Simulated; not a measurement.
# HF/STO-3G run of Si2H4F2 (SMILES F[SiH](F)[SiH3])

What is the electronic atomisation energy of Si2H4F2 at HF/STO-3G? 

Program for the calculation: unnamed code.

50 further runs of the same task are left out: 50 set aside as unsound or not needed.

## Step 1: Starting point

Si2H4F2: 8 atoms, total charge 0, spin state singlet. SMILES: `F[SiH](F)[SiH3]`. The coordinates come from a PBE0-D4/def2-TZVP relaxation.

Bond lengths: F1–Si2 1.593 Å, Si2–F3 1.593 Å, Si2–Si4 2.342 Å, Si2–H5 1.482 Å, Si4–H6 1.486 Å, Si4–H7 1.486 Å, Si4–H8 1.485 Å. Some angles: F1–Si2–F3 107.0°, F1–Si2–Si4 109.5°, F3–Si2–Si4 109.5°, F1–Si2–H5 107.3°, F3–Si2–H5 107.3°, Si4–Si2–H5 115.9°, Si2–Si4–H6 109.0°, Si2–Si4–H7 109.1°, Si2–Si4–H8 110.0°, H6–Si4–H7 109.2°.

## Step 2: A single-point energy at HF/STO-3G

Contents of run.yaml:

```yaml
crystal:
  periodic: [false, false, false]
  atoms:
    - {symbol: F, position_ang: [0.971900, -1.046400, 1.729500]}
    - {symbol: Si, position_ang: [1.061800, -0.320500, 0.314000]}
    - {symbol: F, position_ang: [1.618700, -1.392500, -0.725000]}
    - {symbol: Si, position_ang: [-1.075200, 0.372800, -0.346900]}
    - {symbol: H, position_ang: [2.081000, 0.748800, 0.431800]}
    - {symbol: H, position_ang: [-1.595200, 1.352300, 0.642900]}
    - {symbol: H, position_ang: [-0.983200, 1.025300, -1.679300]}
    - {symbol: H, position_ang: [-1.987700, -0.796800, -0.422700]}
basis:
  gaussian:
    orbitals: STO-3G
magnetization:
  spin_polarized: false
  initial_magnetization: 0
hamiltonian:
  xc: hf
accuracy: high
output: {orbitals: {seedname: orbitals}}
```

Launch:

```console
$ dft run run.yaml --threads 1 --pin off --max-ram 3480MiB --events-out events.jsonl --progress --plain --runs-dir runs
```

The program printed:

```text
Warning: RAYON_NUM_THREADS=1 ignored (pool sized by the plan → 1); use --threads N
Functional definition: HF
  name "HF"
  exchange = exact_x
  correlation = 0
640 factors; integrals over basis functions are off by at most 2.2e-8 eV
mean field evaluation 1: about -20940.5442 eV, gradient 2.4e1 eV
mean field evaluation 2: about -20940.5914 eV, gradient 2.4e1 eV
mean field evaluation 4: about -20943.2333 eV, gradient 1.4e0 eV
mean field evaluation 8: about -20943.2461 eV, gradient 2.8e-6 eV
mean field -20943.24607963 eV, -769.6500975842 hartree, gradient 4.8e-8 eV, S^2 0.000000; 0 other end points of the search recorded, 0 dependent functions left out
reference -20943.24607963 eV, -769.6500975842 hartree; 25, 25 occupied and 7, 7 virtual orbitals, 640 factors
Total energy: -20943.24607963 eV, -769.6500975842 hartree
```

Wall time 0.34 s (1 thread of Intel Xeon 6975P-C (Granite Rapids), shared host).

## Step 3: The F atom at the same level

Contents of in.yaml:

```yaml
crystal:
  periodic: [false, false, false]
  atoms:
    - {symbol: F, position_ang: [0.000000, 0.000000, 0.000000]}
basis:
  gaussian: {orbitals: STO-3G}
accuracy: high
hamiltonian: {xc: hf}
magnetization: {spin_polarized: true, initial_magnetization: 1}
```

Run the same way, it converges to -97.98651 Eh (log not shown).

## Step 4: The H atom

Contents of in.yaml:

```yaml
crystal:
  periodic: [false, false, false]
  atoms:
    - {symbol: H, position_ang: [0.000000, 0.000000, 0.000000]}
basis:
  gaussian: {orbitals: STO-3G}
magnetization: {spin_polarized: true, initial_magnetization: 1}
hamiltonian: {xc: hf}
accuracy: high
```

Launch:

```console
$ dft run in.yaml --threads 1 --pin off --max-ram 3480MiB --events-out events.jsonl --progress --plain --runs-dir runs
```

The program printed:

```text
Warning: RAYON_NUM_THREADS=1 ignored (pool sized by the plan → 1); use --threads N
Functional definition: HF
  name "HF"
  exchange = exact_x
  correlation = 0
1 factors; integrals over basis functions are off by at most 4.6e-10 eV
mean field evaluation 1: about -12.6963 eV, gradient 0.0e0 eV
mean field evaluation 2: about -12.6963 eV, gradient 0.0e0 eV
mean field -12.69633895 eV, -0.4665818504 hartree, gradient 0.0e0 eV, S^2 0.750000; 0 other end points of the search recorded, 0 dependent functions left out
reference -12.69633895 eV, -0.4665818504 hartree; 1, 0 occupied and 0, 1 virtual orbitals, 1 factors
Total energy: -12.69633895 eV, -0.4665818504 hartree
```

It took 0.04 s on 1 thread of Intel Xeon 6975P-C (Granite Rapids), shared host.

## Step 5: The Si atom, same level

Contents of run.yaml:

```yaml
crystal:
  periodic: [false, false, false]
  atoms:
    - symbol: Si
      position_ang: [0.000000, 0.000000, 0.000000]
basis:
  gaussian:
    orbitals: STO-3G
magnetization:
  spin_polarized: true
  initial_magnetization: 2
hamiltonian:
  xc: hf
accuracy: high
```

Run the same way, it converges to -285.46622 Eh (log not shown).

## Step 6: Outcome

At HF/STO-3G:

| quantity | value |
| --- | --- |
| molecule: total energy | -769.65010 Eh |
| molecule: HOMO energy | -8.38 eV |
| molecule: LUMO energy | 10.34 eV |
| molecule: HOMO–LUMO gap | 18.72 eV |
| F atom: total energy | -97.98651 Eh |
| F atom: ⟨S²⟩ | 0.750 |
| H atom: total energy | -0.46658 Eh |
| H atom: ⟨S²⟩ | 0.750 |
| Si atom: total energy | -285.46622 Eh |
| Si atom: ⟨S²⟩ | 2.000 |
| electronic atomisation energy | 23.900 eV |

Taking the molecule apart into free atoms costs 23.90 eV (2306 kJ/mol), before zero-point energy and without spin-orbit coupling. Hartree–Fock lacks the correlation of the bonding pairs, which as a rule makes this value much too low; in minimal bases other errors can mask that. In a minimal basis such a difference can be off by several eV, whatever the method.
